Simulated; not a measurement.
# TiSi4Mo: from a guess to a relaxed structure, part 2 of 2

The task: take a trial cell of TiSi4Mo to zero force and stress.

DFT PBE, scalar-relativistic, plane waves, PAW.

## Step 4: Spin check on a coarse mesh

input.yaml reads:

```yaml
crystal:
  lattice:
    - [2.2798286332, -4.0143013169, 0.0]
    - [2.2798286332, 4.0143013169, 0.0]
    - [0.0, 0.0, 4.5493546191]
  atoms:
    - { symbol: Ti, position: [0.5, 0.5, 0.5], spin: 1.0 }
    - { symbol: Si, position: [0.3345787363, 0.6654212637, 0.0] }
    - { symbol: Si, position: [0.8291463346, 0.1708536654, 0.5] }
    - { symbol: Si, position: [0.6654212637, 0.3345787363, 0.0] }
    - { symbol: Si, position: [0.1708536654, 0.8291463346, 0.5] }
    - { symbol: Mo, position: [0.0, 0.0, 0.0], spin: 1.0 }
basis:
  ecutwfc: 420
kpoints:
  mp_grid: { grid: [4, 4, 4] }
hamiltonian:
  xc: pbe
scf:
  occupations: { method: gaussian, width: 0.1 }
  lower_state_search: "off"
output:
  forces: true
  stress: true
  eigenvalues: true
  populations: true
magnetization:
  spin_polarized: true
```

The run is started by

```
$ dft run input.yaml --threads 1 --pin off --max-ram 2560MiB --backend cpu --events-out ev --progress --plain --runs-dir out
```

Output, cut to the lines that bear on the results:

```text
[...]
SCF converged after 16 iterations
Magnetization: 0.0000 μB (21.0000 up, 21.0000 down)
Absolute magnetization: 0.0000 μB (∫|ρ↑−ρ↓|, with the PAW one-centre terms)
Spin contamination: 0.0000 ħ² per cell (⟨S²⟩ above its minimum at these occupations)
Per-site moments (μB) at R_I (Å): [(1.6024725552254276e-6, 1.0865292835588531), (-3.205407597535995e-7, 1.0837077520739926), (-1.355119423391669e-7, 1.0766745037278707), (-3.205407597633729e-7, 1.0837077520739926), (-1.3551194231571134e-7, 1.0766745037278707), (-6.253723287976352e-7, [...]
Free energy (F): -10001.609196 eV
[...]
E sigma→0 (E₀):  -10001.603668 eV
Entropy (-TS):   -0.011057 eV (-1.843 meV/atom)
Fermi energy:    13.830005 eV
[...]
--- Forces (eV/Å), atoms counted from 1 ---
  atom   1  Ti    -0.00000000    -0.00000000     0.00000000
  atom   2  Si    -0.00000000    -0.00005102     0.00000000
  atom   3  Si    -0.00000000     0.00012170     0.00000000
  atom   4  Si     0.00000000     0.00005102     0.00000000
  atom   5  Si     0.00000000    -0.00012170     0.00000000
  atom   6  Mo    -0.00000000     0.00000000     0.00000000
[...]
--- Stress (GPa, compression-positive) ---
       -0.018082       0.000000       0.000000
        0.000000      -0.009578      -0.000000
        0.000000      -0.000000      -0.021597
  P = ⅓ Tr σ = -0.0164 GPa (-0.164 kbar)
--- Band table (eV; the first three rows and the last of 42) ---
[...]
--- Löwdin populations: 6 sites ---
  site symbol       q [e]    m [muB]
     0     Ti     11.5919     0.0000
     1     Si      3.9890    -0.0000
     2     Si      4.0057    -0.0000
     3     Si      3.9890    -0.0000
     4     Si      4.0057    -0.0000
     5     Mo     13.9849    -0.0000
  spilling = 0.010326 (of n_electrons = 42.000000)
```

It took 15 s on 1 thread of Intel Xeon Platinum 8375C at 2.90GHz (Ice Lake), shared host; peak memory 0.48 GiB.

Site by site:

| atom | Löwdin electrons |
| --- | --- |
| Ti1 | 11.59 |
| Si2 | 3.99 |
| Si3 | 4.01 |
| Si4 | 3.99 |
| Si5 | 4.01 |
| Mo6 | 13.98 |

The Löwdin counts miss 0.43 of the 42 electrons, which the atomic orbitals do not span, so they are no charges.

The same cell is solved with trial moments on Mo and Ti. The largest site moment that stays is 0.00 μB and the cell's total 0.00 μB. The workflow keeps spin only above 0.25 μB on a site, so the next run goes without spin.

## Step 5: Full relaxation

The end of the coarse run is made exact in the group found at a tolerance of 0.06 Å and reduced to its primitive cell.

input.yaml reads:

```yaml
crystal:
  lattice:
    - [2.2798286332, -4.0143013169, 0.0]
    - [2.2798286332, 4.0143013169, 0.0]
    - [0.0, 0.0, 4.5493546191]
  atoms:
    - { symbol: Ti, position: [0.5, 0.5, 0.5] }
    - { symbol: Si, position: [0.3345787363, 0.6654212637, 0.0] }
    - { symbol: Si, position: [0.8291463346, 0.1708536654, 0.5] }
    - { symbol: Si, position: [0.6654212637, 0.3345787363, 0.0] }
    - { symbol: Si, position: [0.1708536654, 0.8291463346, 0.5] }
    - { symbol: Mo, position: [0.0, 0.0, 0.0] }
basis:
  ecutwfc: 420
kpoints:
  mp_grid: { grid: [10, 10, 8] }
hamiltonian:
  xc: pbe
scf:
  occupations: { method: gaussian, width: 0.1 }
output:
  forces: true
  stress: true
  eigenvalues: true
relax:
  adjacent_minimum: "off"
  f_tol: 0.01
  max_steps: 80
  cell: { stress_tol: 0.05 }
```

The run is started by

```
$ dft run input.yaml --threads 1 --pin off --max-ram 2560MiB --backend cpu --events-out ev --progress --plain --runs-dir out
```

Output, cut to the lines that bear on the results:

```text
Warning: RAYON_NUM_THREADS=1 ignored (pool sized by the plan → 1); use --threads N
[...]
[... 5 set-up lines as earlier in the session ...]
[...]
Crystal: 6 atoms, lattice volume = 83.271 Å³
Basis set: ecut = 420 eV, 1629 PW (Γ), exchange–correlation on 64×64×64 points (8 copies of the dense FFT grid, shifted against one another)
Bands: 27, of which v1, the nominal top of the filled ones, is band 21 counted from 1 (20 counted from 0)
[... 1 set-up line as earlier in the session ...]
Space group: Cmmm (ITA 65), of the structure as read, at distance tolerance 4.4e-5 Å
k-points: 155 of 800
[...]
[... band rows left out ...]
[...]
--- Relaxed structure (3 steps of the walk, 3 accepted, 1 SCFs on fresh bases) ---
  F+E_penalty+E_count = -10001.57808121 eV   max|allowed force component| = 5.110e-3 eV/Å   (the final SCF, on the basis selected at the relaxed cell)
  cell:  # Å, volume = 83.3439 Å³
    - [2.28688423788962, -4.0108780432722755, -1.4481075486864668e-33]
    - [2.28688423788962, 4.0108780432722755, -5.628768389976801e-34]
    - [-2.0064405236036622e-33, 5.0161013090091556e-34, 4.543184762767345]
  atoms:
    - { symbol: Ti, position: [0.49999999999999994, 0.49999999999999994, 0.49999999999999994] }
    - { symbol: Si, position: [0.33466953799865795, 0.6653304620013419, 4.276423536147513e-50] }
    - { symbol: Si, position: [0.8302316951634415, 0.16976830483655836, 0.49999999999999994] }
    - { symbol: Si, position: [0.6653304620013419, 0.33466953799865795, 4.276423536147513e-50] }
    - { symbol: Si, position: [0.16976830483655836, 0.8302316951634415, 0.49999999999999994] }
    - { symbol: Mo, position: [8.782459490372665e-35, 7.782944572567433e-35, 0.0] }
```

Run time: 82 s. Hardware: 1 thread of Intel Xeon Platinum 8375C at 2.90GHz (Ice Lake), shared host; peak memory 0.64 GiB.

Relaxation path:

| step | E - E(step 1) (eV/cell) | largest force component (eV/Å) | pressure (GPa) | volume (Å³) |
| --- | --- | --- | --- | --- |
| 1 | 0.0000 | 0.0915 | 0.09 | 83.27 |
| 2 | -0.0016 | 0.0393 | 0.03 | 83.32 |
| 3 | -0.0017 | 0.0051 | 0.00 | 83.34 |
| 4 | -0.0017 | 0.0051 | 0.00 | 83.34 |

Step 1 is the start. Step 4 repeats the geometry before it on a plane-wave basis chosen anew for that cell, so its energy need not be comparable with the rows above.

Lengths and angles in the start's conventional setting:

|  | before | after | change |
| --- | --- | --- | --- |
| a (Å) | 4.560 | 4.574 | +0.3 % |
| b (Å) | 8.029 | 8.022 | -0.1 % |
| c (Å) | 4.549 | 4.543 | -0.1 % |
| volume (Å³/atom) | 13.88 | 13.89 | +0.1 % |
| shortest distance (Å) | 2.610 | 2.624 | +0.5 % |
| space group (0.01 Å) | Cmmm | Cmmm | same |

The run keeps the 8 symmetry operations of the start, so it could not have lowered the symmetry.

## Step 6: Changing settings: hubbard.sites [{species: Mo, l: d, u_eff: 3.0}], hubbard.double_counting amf, occupations.method tetrahedron, lower_state_search off, width left out

input.yaml: that of step 5 with these lines changed.

```diff
@@ -18,8 +18,10 @@
   xc: pbe
+  hubbard: { sites: [{ species: Mo, l: d, u_eff: 3.0 }], double_counting: amf }
 scf:
-  occupations: { method: gaussian, width: 0.1 }
+  occupations: { method: tetrahedron }
+  lower_state_search: "off"
 output:
   forces: true
+  eigenvalues: true
   stress: true
-  eigenvalues: true
 relax:
```

The run is started by

```
$ dft run input.yaml --threads 1 --pin off --max-ram 2560MiB --backend cpu --events-out ev --progress --plain --runs-dir out
```

Output, cut to the lines that bear on the results:

```text
Warning: relax: with tetrahedron occupations the Hellmann–Feynman forces and the energy need not agree along the walk (scf.occupations.method in the input reference, under Limitations); prefer a smearing scheme for the relaxation and re-run the relaxed geometry with tetrahedron [...]
Warning: output.forces, output.stress, relax.cell or npt_langevin: where a Kohn–Sham band that disperses or a degenerate level is filled in part under the method tetrahedron, the forces or the stress that this run publishes need not agree with its energy (scf.occupations.method in the [...]
Warning: RAYON_NUM_THREADS=1 ignored (pool sized by the plan → 1); use --threads N
Ti: projections on atomic orbitals take those of the free atom [Ne] 3s2 3p6 3d2 4s2, of charge +0.00 (hamiltonian.pseudopotentials.projection_atoms); the dataset's partial waves leave at most 4.1e-7 of an orbital's norm unspanned inside its sphere
Si: projections on atomic orbitals take those of the free atom [Ne] 3s2 3p2, of charge +0.00 (hamiltonian.pseudopotentials.projection_atoms); the dataset's partial waves leave at most 6.1e-8 of an orbital's norm unspanned inside its sphere
[...]
  atom   6  Mo     0.00000000     0.00000000     0.00000000
[...]
--- Stress (GPa, compression-positive) ---
       -0.033805       0.000000       0.000000
        0.000000       0.021884      -0.000000
        0.000000      -0.000000       0.025273
  P = ⅓ Tr σ = 0.0045 GPa (0.045 kbar)
--- Band table (eV; the first three rows and the last of 155) ---
[... band rows left out ...]
[...]
Occupation matrices written to <dir>
--- Relaxed structure (3 steps of the walk, 3 accepted, 1 SCFs on fresh bases) ---
  F+E_penalty+E_count = -10001.57153818 eV   max|allowed force component| = 9.390e-3 eV/Å   (the final SCF, on the basis selected at the relaxed cell)
  cell:  # Å, volume = 83.3362 Å³
    - [2.2868158058734274, -4.01135108321666, -1.8907229035308602e-33]
    - [2.2868158058734274, 4.01135108321666, -1.2026148415328674e-34]
    - [-2.0064405236036622e-33, 1.0032202618018311e-33, 4.542361204073652]
  atoms:
    - { symbol: Ti, position: [0.5, 0.5, 0.5] }
    - { symbol: Si, position: [0.3346613984095249, 0.6653386015904751, 2.1382117680737565e-50] }
    - { symbol: Si, position: [0.8300148294675878, 0.16998517053241224, 0.5] }
    - { symbol: Si, position: [0.6653386015904751, 0.3346613984095249, 4.276423536147513e-50] }
    - { symbol: Si, position: [0.16998517053241224, 0.8300148294675878, 0.5] }
    - { symbol: Mo, position: [9.002830022757831e-21, -9.002830022757759e-21, 0.0] }
```

Run time: 2.1 min. Hardware: 1 thread of Intel Xeon Platinum 8375C at 2.90GHz (Ice Lake), shared host; peak memory 0.93 GiB.

| run | ending | energy change | pressure (GPa) | gap (eV) | force (eV/Å) | cycles | time |
| --- | --- | --- | --- | --- | --- | --- | --- |
| step 5 | converged | 0 | 0.0 | 0.00 | 0.01 | - | 82 s |
| variant | converged | +0.1 meV/atom (σ→0) (U changed: no physical gain or loss) | 0.0 | 0.00 | 0.01 | 32 | 2.1 min |

Changing the Hubbard U, smearing and search for lower states leaves the energy as it was (+0.1 meV/atom). Cost: 2.1 min against 82 s.

## Step 7: What came out

This closing draws on all 2 parts. Changes of volume or cell count from the first structure of part 1.

| quantity | value |
| --- | --- |
| symmetry at the end (tolerance 0.05 Å) | space group Cmmm (No. 65) |
| conventional cell | a = 4.574 Å, b = 8.022 Å, c = 4.543 Å, α = 90.00°, β = 90.00°, γ = 90.00° |
| volume | 13.89 Å³/atom |
| energy over the elements | -0.44 eV/atom |
| gap on the mesh | none (metal) |

**Reading.** The space group Cmmm (No. 65) is kept, and the volume per atom shrinks by 10.4 % from the first guess. A negative formation energy is needed for stability but isn't enough; other structures and compounds were not set against it here. No finished test with a distortion of lower symmetry is shown, so the end may be a saddle point. Other magnetic orders were not searched.
